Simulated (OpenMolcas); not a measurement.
# A workflow on BeH2 (SMILES [H][Be][H])

We compute a series of 9 runs (HF/6-31G*, CASSCF(4,6)/6-31G*, CASPT2(4,6)/6-31G*, CASPT2[IPEA 0](4,6)/6-31G*, SC-NEVPT2(4,6)/6-31G*, PC-NEVPT2(4,6)/6-31G*, MC-PDFT[tPBE](4,6)/6-31G*, MRCI(4,6)/6-31G*, and more) of BeH2. 

Program for the calculation: OpenMolcas 26.06.

**1. Starting point**

BeH2 has 3 atoms, charge 0, and is taken as a singlet. SMILES: `[H][Be][H]`. The Be1–H3 distance was set to 2.239 Å, away from the relaxed value. At this shape a bond of the SMILES string is far longer than usual.

Bond lengths: Be1–H2 1.279 Å.

**2. A single-point energy at HF/6-31G(d) (spherical functions) (run 1)**

Contents of step1.inp:

```
&GATEWAY
  BasLib=$CurrDir
  Coord
  3
  angstrom
  Be      -0.015742      -0.018277       0.959245
  H       -0.033082      -0.040567       2.238395
  H        0.019030       0.023250      -1.279100
  Basis=6-31Gs
  Group=NoSym

&SEWARD

&SCF
  PrOrbitals=1 1
```

The basis set 6-31G* is read from a file made from the Basis Set Exchange's data (not shown).

Run with:

```bash
$ export MOLCAS_MEM=1860
$ pymolcas step1.inp > step1.log
```

Output, cut to the lines that bear on the results:

```text
--- Start Module: gateway ---
[...]
--- Stop Module: gateway /rc=_RC_ALL_IS_WELL_ ---
--- Start Module: seward ---
[...]
      Basis functions           18
--- Stop Module: seward /rc=_RC_ALL_IS_WELL_ ---
--- Start Module: scf ---
[...]
       Convergence after   8 Iterations
[...]
::    Total SCF energy                                -15.6734324474
[...]
      Total spin, S                                     0.0000000000
[...]
      Total electronic charge=    6.000000
      Total            charge=   -0.000000
[...]
      Dipole Moment (debye):
      Origin of the operator (angstrom)=   -0.0141   -0.0165    0.8716
                   X= -3.2791E-02               Y= -3.6745E-02               Z=  1.8619E+00           Total=  1.8626E+00
      Quadrupole Moment (debye*angstrom):
[...]
--- Stop Module: scf /rc=_RC_ALL_IS_WELL_ ---
[...]
```

Wall time 1.6 s (1 thread of Arm Neoverse V1, shared host); peak memory 0.37 GiB.

**3. A single-point energy at CASSCF(4,6)/6-31G(d) (spherical functions) (run 2)**

Contents of step2.inp:

```
>>> EXPORT MOLCAS_PRINT=2

&GATEWAY
  BasLib
  $CurrDir
  Coord
  3
  angstrom
  Be      -0.015742      -0.018277       0.959245
  H       -0.033082      -0.040567       2.238395
  H        0.019030       0.023250      -1.279100
  Basis
  6-31Gs
  Group
  NoSym

&SEWARD

&RASSCF
  FileOrb
  $CurrDir/step1.ScfOrb
  Spin
  1
  Nactel
  4 0 0
  Inactive
  1
  Ras2
  6
  OrbListing
  Nothing
```

The basis set 6-31G* is read from a file made from the Basis Set Exchange's data (not shown).

Run with:

```bash
$ export MOLCAS_MEM=1860
$ pymolcas step2.inp > step2.log
```

Output, cut to the lines that bear on the results:

```text
--- Start Module: gateway ---
[...]
--- Stop Module: gateway /rc=_RC_ALL_IS_WELL_ ---
--- Start Module: seward ---
[...]
      Basis functions           18
--- Stop Module: seward /rc=_RC_ALL_IS_WELL_ ---
--- Start Module: rasscf ---
[...]
      Number of active orbitals                  6
[...]
      Spin quantum number                      0.0
[...]
      Active orbitals                            6
[...]
      Number of CSFs                           105
[...]
      Number of root(s) required                 1
[...]
      Convergence after 16 iterations
[...]
      printout of CI-coefficients larger than  0.05 for root  1
      energy=     -15.726578
      conf/sym  111111     Coeff  Weight
             1  220000  -0.96134 0.92418
             6  022000   0.05039 0.00254
            33  200020   0.24926 0.06213
            43  020200   0.05039 0.00254
            48  020002   0.07058 0.00498
      Natural orbitals and occupation numbers for root  1
      sym 1:   1.973978   1.872826   0.005712   0.005712   0.128234   0.013537
      ************************************************************************************************************************
      *                                                    Final results                                                     *
[...]
::    RASSCF root number  1 Total energy:    -15.72657845
[...]
      Total electronic charge=    6.000000
      Total            charge=   -0.000000
[...]
      Dipole Moment (debye):
      Origin of the operator (angstrom)=   -0.0141   -0.0165    0.8716
                   X= -2.2954E-02               Y= -2.5678E-02               Z=  1.2988E+00           Total=  1.2992E+00
      Quadrupole Moment (debye*angstrom):
[...]
--- Stop Module: rasscf /rc=_RC_ALL_IS_WELL_ ---
[...]
```

Wall time 1.9 s (1 thread of Arm Neoverse V1, shared host); peak memory 0.37 GiB.

Runs 3 to 8 aren't shown in full; the table further down has their settings and results.

**4. The energy at MRACPF(4,6)/6-31G(d) (spherical functions) (run 9)**

Contents of step9.inp:

```
&GATEWAY
 BasLib=$CurrDir
 Coord
 3
 angstrom
 Be      -0.015742      -0.018277       0.959245
 H       -0.033082      -0.040567       2.238395
 H        0.019030       0.023250      -1.279100
 Basis=6-31Gs
 Group=NoSym

&SEWARD

&RASSCF
 FileOrb=$CurrDir/step2.RasOrb
 Spin=1
 Nactel=4 0 0
 Inactive=1
 Ras2=6
 OrbListing=Nothing

&MOTRA
 LumOrb
 Frozen=0

&GUGA
 Electrons=6
 Spin=1
 Inactive=1
 Active=6
 CIAll=1

&MRCI
 ACPF
```

The basis set 6-31G* is read from a file made from the Basis Set Exchange's data (not shown).

Run with:

```bash
$ export MOLCAS_MEM=1860
$ pymolcas step9.inp > step9.log
```

Output, cut to the lines that bear on the results:

```text
--- Start Module: gateway ---
[...]
--- Stop Module: gateway /rc=_RC_ALL_IS_WELL_ ---
[...]
      Basis functions           18
[...]
      Number of active orbitals                  6
[...]
      Spin quantum number                      0.0
[...]
      Active orbitals                            6
[...]
      Number of CSFs                           105
[...]
      Number of root(s) required                 1
[...]
      Convergence after  4 iterations
[...]
      printout of CI-coefficients larger than  0.05 for root  1
      energy=     -15.726578
      conf/sym  111111     Coeff  Weight
             1  220000  -0.96134 0.92418
             6  022000   0.05039 0.00254
            33  200020   0.24926 0.06213
            43  020200   0.05039 0.00254
            48  020002   0.07058 0.00498
      Natural orbitals and occupation numbers for root  1
      sym 1:   1.973978   1.872826   0.005712   0.005712   0.128234   0.013537
      ************************************************************************************************************************
      *                                                    Final results                                                     *
[...]
::    RASSCF root number  1 Total energy:    -15.72657845
[...]
      Dipole Moment (debye):
      Origin of the operator (angstrom)=   -0.0141   -0.0165    0.8716
                   X= -2.2955E-02               Y= -2.5678E-02               Z=  1.2988E+00           Total=  1.2993E+00
      Quadrupole Moment (debye*angstrom):
[...]
      *** WARNING: Default frozen orbitals is overwritten by user input.
      *** Default values:   1
[...]
--- Start Module: guga ---
[...]
--- Stop Module: guga /rc=_RC_ALL_IS_WELL_ ---
--- Start Module: mrci ---
[...]
       USE THE DEFAULT ACPF G-VALUE GFAC=  0.33333333333333331
[...]
    MR ACPF CALCULATION.
[...]
            REFERENCE CI ENERGY:   -15.72657845
[...]
        ACPF CORRELATION ENERGY:    -0.01190933
                    ACPF ENERGY:   -15.73848778
[...]
      Total electronic charge=    6.000000
      Total            charge=    0.000000
[...]
  ACPF State   1     Total energy:    -15.73848778
[...]
--- Stop Module: mrci /rc=_RC_ALL_IS_WELL_ ---
[...]
```

Wall time 2.4 s (1 thread of Arm Neoverse V1, shared host); peak memory 0.37 GiB.

**5. All runs side by side**

```
run                                             level   active rule  inactive  energy (Eh)  dipole moment (D) of the reference  wall time
  1                   HF/6-31G* (spherical functions)             –         –   -15.673432                                1.86      1.6 s
  2          CASSCF(4,6)/6-31G* (spherical functions)  full valence         1   -15.726578                                1.30      1.9 s
  3          CASPT2(4,6)/6-31G* (spherical functions)  full valence         1   -15.735158                                1.30      1.8 s
  4  CASPT2[IPEA 0](4,6)/6-31G* (spherical functions)  full valence         1   -15.735378                                1.30      1.8 s
  5       SC-NEVPT2(4,6)/6-31G* (spherical functions)  full valence         1   -15.734222                                1.30      1.8 s
  6       PC-NEVPT2(4,6)/6-31G* (spherical functions)  full valence         1   -15.734258                                1.30      1.9 s
  7   MC-PDFT[tPBE](4,6)/6-31G* (spherical functions)  full valence         1   -15.784674                                1.30      1.9 s
  8            MRCI(4,6)/6-31G* (spherical functions)  full valence         1   -15.738420                                1.30      2.4 s
  9          MRACPF(4,6)/6-31G* (spherical functions)  full valence         1   -15.738488                                1.30      2.4 s
```

**6. Results**

| quantity | value |
| --- | --- |
| run 9, MRACPF(4,6)/6-31G*: total energy | -15.73849 Eh |
| run 9, MRACPF(4,6)/6-31G*: dipole moment (CASSCF density) | 1.30 D |

What this shows: Below the HF energy at the same shape and in the same basis (6-31G*): CASSCF(4,6) -53.1 mEh; CASPT2(4,6) -61.7 mEh; CASPT2[IPEA 0](4,6) -61.9 mEh; SC-NEVPT2(4,6) -60.8 mEh; PC-NEVPT2(4,6) -60.8 mEh; MRCI(4,6) -65.0 mEh. Active-space methods hold only the correlation inside their space unless a perturbation or CI step follows. In run 1 a closed-shell determinant meets a far-stretched bond, which it describes badly. All runs together took 17 s, the longest 2.4 s.
